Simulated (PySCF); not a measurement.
# C6H10OSi: excited states, part 2 of 2

PySCF 2.14.0. Atoms count from 0. The steps go on from the part before.

## 5. Excited states: TDA CAM-B3LYP/6-31G*

Job settings and geometry (Å):

```
{"job": {"kind": "states", "xc": "CAM-B3LYP", "basis": "6-31G*", "tda": true, "soc": true, "nstates": 4, "ntriplets": 5, "nquad": 4, "scf": {"conv": 0.01, "max_cycle": 92}}, "charge": 0, "multiplicity": 1}
C      3.227678    -0.662485    -0.287444
O      2.332062     0.422452    -0.377061
C      1.019743     0.165094    -0.150622
C      0.434029    -1.005484     0.154492
C     -1.006075    -0.939933     0.336511
C     -1.605775     0.252698     0.186951
C     -3.072382     0.484438     0.339761
Si    -0.290903     1.541250    -0.239055
H      4.217223    -0.260242    -0.497987
H      3.215508    -1.101905     0.715198
H      2.982527    -1.437865    -1.020427
H      0.941971    -1.951491     0.268768
H     -1.543779    -1.845908     0.583980
H     -3.593484    -0.439134     0.587842
H     -3.262652     1.213991     1.126929
H     -3.492503     0.884322    -0.583050
H     -0.415506     2.115954    -1.578778
H     -0.096440     2.570565     0.782347
```

Level: TDA CAM-B3LYP/6-31G* excited states, vertical, gas phase, spin-orbit mean-field couplings.

Log:

```text
final grid: 144104 points
cycle   1  E = -599.0595671844  dE =  1.311e+00  |g| = 5.463e-01  |ddm| = 3.973e+00
cycle   2  E = -599.0646272415  dE = -5.060e-03  |g| = 5.804e-01  |ddm| = 9.480e-01
cycle   3  E = -599.1282545507  dE = -6.363e-02  |g| = 8.579e-02  |ddm| = 4.892e-01
cycle   4  E = -599.1294600910  dE = -1.206e-03  |g| = 4.034e-02  |ddm| = 1.094e-01
converged SCF energy = -599.1294600910

Singlet excitations
state   eV       nm        f     d(h-e)  d(exc)  Lambda  PR(NTO)  |dmu|/D   mu/D   main configurations
  1   4.3675   283.9   0.18705   0.432   2.780   0.791   1.088    1.460    2.375   H->L 0.95
  2   5.5010   225.4   0.00064   1.834   3.370   0.332   1.016    5.473    6.307   H->L+1 0.98
  3   5.9538   208.2   0.00001   0.290   2.706   0.544   1.038    0.311    0.626   H-1->L 0.97
  4   6.6691   185.9   0.00018   1.886   3.498   0.277   1.006    5.787    6.603   H->L+2 0.98

Triplet excitations (Tamm-Dancoff)
state   eV     d(h-e)  d(exc)  Lambda  PR(NTO)   main configurations
  1   2.4566   0.213   2.529   0.797   1.059   H->L 0.95
  2   4.8385   0.146   2.147   0.786   1.969   H-2->L 0.50, H->L+4 0.41
  3   5.3649   1.770   3.330   0.335   1.034   H->L+1 0.96
  4   5.4968   0.333   2.637   0.542   1.069   H-1->L 0.95
  5   6.3709   0.511   2.621   0.592   1.134   H-3->L 0.90
S1 - T1 = 1.9109 eV

Spin-orbit couplings |<S|Hso|T>| (cm-1)
             T1       T2       T3       T4       T5
S0        0.249    0.080    5.364   12.673    5.350
S1        0.009    0.038   10.321   11.515    6.707
S2        6.499    2.515    0.421    1.384    1.116
S3        8.156    5.571    2.274    0.163   25.660
S4        4.986    0.984   12.850    1.316    1.285
T1 sublevels (cm-1): 0.000 0.000 0.001   radiative rates (1/s): 0.0199 0.00037 0.00155
```

Run time: 22 s. Hardware: 1 thread of Arm Neoverse V1, shared host; peak memory 0.88 GiB.

The run ended normally, but its values are not to be used for the molecule: the SCF threshold of 0.01 Eh is far too loose.

## 6. Excited states: TDA LC-wPBE/def2-SVP

Settings changed since step 5:

```diff
@@ -1,2 +1,2 @@
-{"job": {"kind": "states", "xc": "CAM-B3LYP", "basis": "6-31G*", "tda": true, "soc": true, "nstates": 4, "ntriplets": 5, "nquad": 4, "scf": {"conv": 0.01, "max_cycle": 92}}, "charge": 0, "multiplicity": 1}
+{"job": {"kind": "states", "xc": "LC-wPBE", "basis": "def2-SVP", "tda": true, "soc": true, "nstates": 8, "ntriplets": 5, "nquad": 4, "scf": {"level_shift": 0.2}}, "charge": 0, "multiplicity": 1}
 C      3.227678    -0.662485    -0.287444
```

Method: TDA LC-wPBE/def2-SVP excited states, vertical, gas phase, spin-orbit mean-field couplings.

Log:

```text
final grid: 144104 points
cycle   1  E = -598.6096388265  dE =  1.502e+00  |g| = 6.009e-01  |ddm| = 4.399e+00
cycle   2  E = -598.6782818120  dE = -6.864e-02  |g| = 3.932e-01  |ddm| = 7.863e-01
cycle   3  E = -598.7062464980  dE = -2.796e-02  |g| = 5.761e-02  |ddm| = 3.098e-01
cycle   4  E = -598.7076470257  dE = -1.401e-03  |g| = 2.483e-02  |ddm| = 1.332e-01
cycle   5  E = -598.7079273612  dE = -2.803e-04  |g| = 7.637e-03  |ddm| = 5.272e-02
cycle   6  E = -598.7079732859  dE = -4.592e-05  |g| = 3.309e-03  |ddm| = 2.236e-02
cycle   7  E = -598.7079848143  dE = -1.153e-05  |g| = 1.593e-03  |ddm| = 1.022e-02
cycle   8  E = -598.7079876497  dE = -2.835e-06  |g| = 6.500e-04  |ddm| = 4.874e-03
cycle   9  E = -598.7079882325  dE = -5.828e-07  |g| = 2.607e-04  |ddm| = 2.209e-03
cycle  10  E = -598.7079883300  dE = -9.744e-08  |g| = 1.223e-04  |ddm| = 8.812e-04
cycle  11  E = -598.7079883475  dE = -1.752e-08  |g| = 5.090e-05  |ddm| = 3.559e-04
cycle  12  E = -598.7079883547  dE = -7.266e-09  |g| = 2.496e-05  |ddm| = 1.564e-04
cycle  13  E = -598.7079883555  dE = -7.919e-10  |g| = 1.186e-05  |ddm| = 7.349e-05
level shift removed, Fock matrix diagonalised once more
converged SCF energy = -598.7079883555

Singlet excitations
state   eV       nm        f     d(h-e)  d(exc)  Lambda  PR(NTO)  |dmu|/D   mu/D   main configurations
  1   4.4912   276.1   0.17293   0.424   2.739   0.781   1.085    1.604    2.606   H->L 0.95
  2   6.1003   203.2   0.00005   0.286   2.642   0.546   1.079    0.378    0.780   H-1->L 0.94
  3   6.3431   195.5   0.00025   1.692   3.218   0.345   1.063    5.122    6.095   H->L+1 0.94
  4   7.1728   172.9   0.01531   0.427   2.639   0.595   1.167    0.984    1.113   H-3->L 0.89
  5   7.4648   166.1   0.00120   1.375   3.299   0.288   1.027                     H->L+2 0.90
  6   7.5195   164.9   0.04125   0.194   3.045   0.774   1.725                     H-2->L 0.68, H->L+6 0.26
  7   7.7091   160.8   0.00043   0.440   3.190   0.375   1.109                     H->L+5 0.46, H->L+3 0.41
  8   8.0571   153.9   0.00079   0.363   2.693   0.490   1.102                     H-5->L 0.68, H-6->L 0.20

Triplet excitations (Tamm-Dancoff)
state   eV     d(h-e)  d(exc)  Lambda  PR(NTO)   main configurations
  1   2.4302   0.196   2.473   0.782   1.092   H->L 0.92
  2   4.6714   0.120   2.118   0.780   1.999   H-2->L 0.45, H->L+6 0.43
  3   5.5582   0.349   2.565   0.547   1.090   H-1->L 0.93
  4   6.1542   1.556   3.158   0.354   1.137   H->L+1 0.89
  5   6.3997   0.347   2.564   0.582   1.316   H-3->L 0.81
S1 - T1 = 2.0610 eV

Spin-orbit couplings |<S|Hso|T>| (cm-1)
             T1       T2       T3       T4       T5
S0        0.178    0.081   12.848    5.113    7.133
S1        0.010    0.036   10.721   10.997    5.254
S2        7.730    5.361    0.098    6.185   23.648
S3        5.889    2.027    2.666    1.081    2.220
S4        5.214    5.094   24.885    0.733    1.119
S5        4.530    0.818    0.089   17.195    3.817
S6        0.038    0.020    8.842    1.028    8.356
S7        3.053    0.968    1.145    5.430    1.162
S8        5.998    7.516   12.023    1.462    6.328
T1 sublevels (cm-1): 0.000 0.001 0.001   radiative rates (1/s): 0.000335 0.00015 0.0304
```

Wall time 49 s (1 thread of Arm Neoverse V1, shared host); peak memory 0.87 GiB.

Key values:

```csv
quantity,value
S1 less T1,2.06 eV
```

## 7. Excited states: TDA wB97X-D/jun-cc-pV(D+d)Z in methanol

Settings changed since step 6:

```diff
@@ -1,2 +1,2 @@
-{"job": {"kind": "states", "xc": "LC-wPBE", "basis": "def2-SVP", "tda": true, "soc": true, "nstates": 8, "ntriplets": 5, "nquad": 4, "scf": {"level_shift": 0.2}}, "charge": 0, "multiplicity": 1}
+{"job": {"kind": "states", "xc": "wB97X-D", "basis": "jun-cc-pV(D+d)Z", "tda": true, "soc": true, "nstates": 8, "ntriplets": 5, "nquad": 4, "solvent": "methanol", "scf": {"level_shift": 0.3}}, "charge": 0, "multiplicity": 1}
 C      3.227678    -0.662485    -0.287444
```

Method: TDA wB97X-D/jun-cc-pV(D+d)Z excited states, vertical, IEF-PCM methanol (non-equilibrium response), spin-orbit mean-field couplings.

Log:

```text
final grid: 144104 points
cycle   1  E = -599.1435515782  dE =  1.434e+00  |g| = 5.918e-01  |ddm| = 4.638e+00
cycle   2  E = -599.2140081194  dE = -7.046e-02  |g| = 3.637e-01  |ddm| = 1.126e+00
cycle   3  E = -599.2381442518  dE = -2.414e-02  |g| = 6.049e-02  |ddm| = 4.095e-01
cycle   4  E = -599.2397605775  dE = -1.616e-03  |g| = 2.621e-02  |ddm| = 2.320e-01
cycle   5  E = -599.2401258030  dE = -3.652e-04  |g| = 9.545e-03  |ddm| = 1.150e-01
cycle   6  E = -599.2402093103  dE = -8.351e-05  |g| = 4.653e-03  |ddm| = 6.198e-02
cycle   7  E = -599.2402333254  dE = -2.402e-05  |g| = 2.352e-03  |ddm| = 3.450e-02
cycle   8  E = -599.2402400064  dE = -6.681e-06  |g| = 1.110e-03  |ddm| = 1.804e-02
cycle   9  E = -599.2402416856  dE = -1.679e-06  |g| = 5.081e-04  |ddm| = 8.844e-03
cycle  10  E = -599.2402420609  dE = -3.753e-07  |g| = 2.383e-04  |ddm| = 4.129e-03
cycle  11  E = -599.2402421430  dE = -8.212e-08  |g| = 1.160e-04  |ddm| = 1.848e-03
cycle  12  E = -599.2402421617  dE = -1.868e-08  |g| = 5.573e-05  |ddm| = 8.735e-04
cycle  13  E = -599.2402421662  dE = -4.550e-09  |g| = 2.682e-05  |ddm| = 4.231e-04
cycle  14  E = -599.2402421674  dE = -1.181e-09  |g| = 1.438e-05  |ddm| = 1.895e-04
cycle  15  E = -599.2402421678  dE = -3.406e-10  |g| = 7.685e-06  |ddm| = 8.515e-05
level shift removed, Fock matrix diagonalised once more
converged SCF energy = -599.2402421678

Singlet excitations
state   eV       nm        f     d(h-e)  d(exc)  Lambda  PR(NTO)  |dmu|/D   mu/D   main configurations
  1   4.1314   300.1   0.17190   0.383   2.885   0.756   1.072    1.458    2.741   H->L 0.95
  2   5.3124   233.4   0.00526   0.758   3.885   0.242   1.026    2.619    3.506   H->L+2 0.60, H->L+1 0.11, H->L+5 0.08
  3   5.3547   231.5   0.00002   1.377   3.950   0.223   1.021    4.889    6.200   H->L+1 0.48, H->L+2 0.14, H->L+8 0.11
  4   5.7783   214.6   0.00001   0.341   2.788   0.530   1.044    0.703    1.110   H-1->L 0.95
  5   6.1437   201.8   0.00315   1.490   4.534   0.225   1.041                     H->L+7 0.35, H->L+5 0.31, H->L+3 0.10
  6   6.2115   199.6   0.00836   0.725   4.644   0.266   1.026                     H->L+4 0.85
  7   6.2460   198.5   0.00096   1.521   4.817   0.206   1.030                     H->L+3 0.35, H->L+7 0.33, H->L+2 0.08
  8   6.3098   196.5   0.01033   1.308   4.772   0.208   1.075                     H->L+3 0.27, H->L+5 0.25, H->L+7 0.13

Triplet excitations (Tamm-Dancoff)
state   eV     d(h-e)  d(exc)  Lambda  PR(NTO)   main configurations
  1   2.5052   0.192   2.610   0.752   1.049   H->L 0.93
  2   4.8730   0.119   2.287   0.621   2.000   H-2->L 0.46, H->L+13 0.21, H->L+12 0.10
  3   5.2475   1.912   3.809   0.233   1.056   H->L+1 0.48, H->L+8 0.18, H->L+5 0.17
  4   5.3571   0.166   3.597   0.332   1.837   H->L+2 0.42, H-1->L 0.31
  5   5.3609   0.273   3.188   0.430   1.896   H-1->L 0.62, H->L+2 0.25
S1 - T1 = 1.6261 eV

Spin-orbit couplings |<S|Hso|T>| (cm-1)
             T1       T2       T3       T4       T5
S0        0.233    0.082    4.440    6.076    9.627
S1        0.006    0.008    8.342    5.253    9.232
S2        3.101    0.888    2.575    1.847    1.350
S3        4.732    1.554    2.111    1.201    2.254
S4        7.468    5.244    1.731    0.468    0.318
S5        0.533    0.880    2.147    0.628    0.354
S6        0.012    0.016    4.238    1.211    0.730
S7        2.694    0.850    3.583    0.108    1.440
S8        3.919    0.824    0.696    0.801    3.043
T1 sublevels (cm-1): 0.000 0.000 0.001   radiative rates (1/s): 0.0346 0.000256 0.0164
```

Wall time 59 s (1 thread of Arm Neoverse V1, shared host); peak memory 1.1 GiB.

Key values:

```csv
quantity,value
S1 less T1,1.63 eV
```

## 8. What came out

What follows sums up all 2 parts.

```
                                                     quantity                               value
                  S1 less T1 (step 2, TDA CAM-B3LYP/def2-SVP)                             1.86 eV
                        surface potential, least and greatest                  -1.10 V and 0.89 V
S1 less T1 (step 3, TDA CAM-B3LYP/6-31G in dimethylsulfoxide)                             1.95 eV
                    S1 less T1 (step 6, TDA LC-wPBE/def2-SVP)                             2.06 eV
 S1 less T1 (step 7, TDA wB97X-D/jun-cc-pV(D+d)Z in methanol)                             1.63 eV
                                                         runs  1 failed, 1 ended on unsound input
```

What this shows: In step 2, the number of triplets below S1 is 1, and the largest singlet-triplet spin-orbit coupling is S3–T5, 25.14 cm⁻¹. In step 3, the number of triplets below S1 is 1, and the largest singlet-triplet spin-orbit coupling is S6–T4, 25.38 cm⁻¹. In step 6, the number of triplets below S1 is 1, and the largest singlet-triplet spin-orbit coupling is S4–T3, 24.89 cm⁻¹. In step 7, the number of triplets below S1 is 1, and the largest singlet-triplet spin-orbit coupling is S0–T5, 9.63 cm⁻¹.
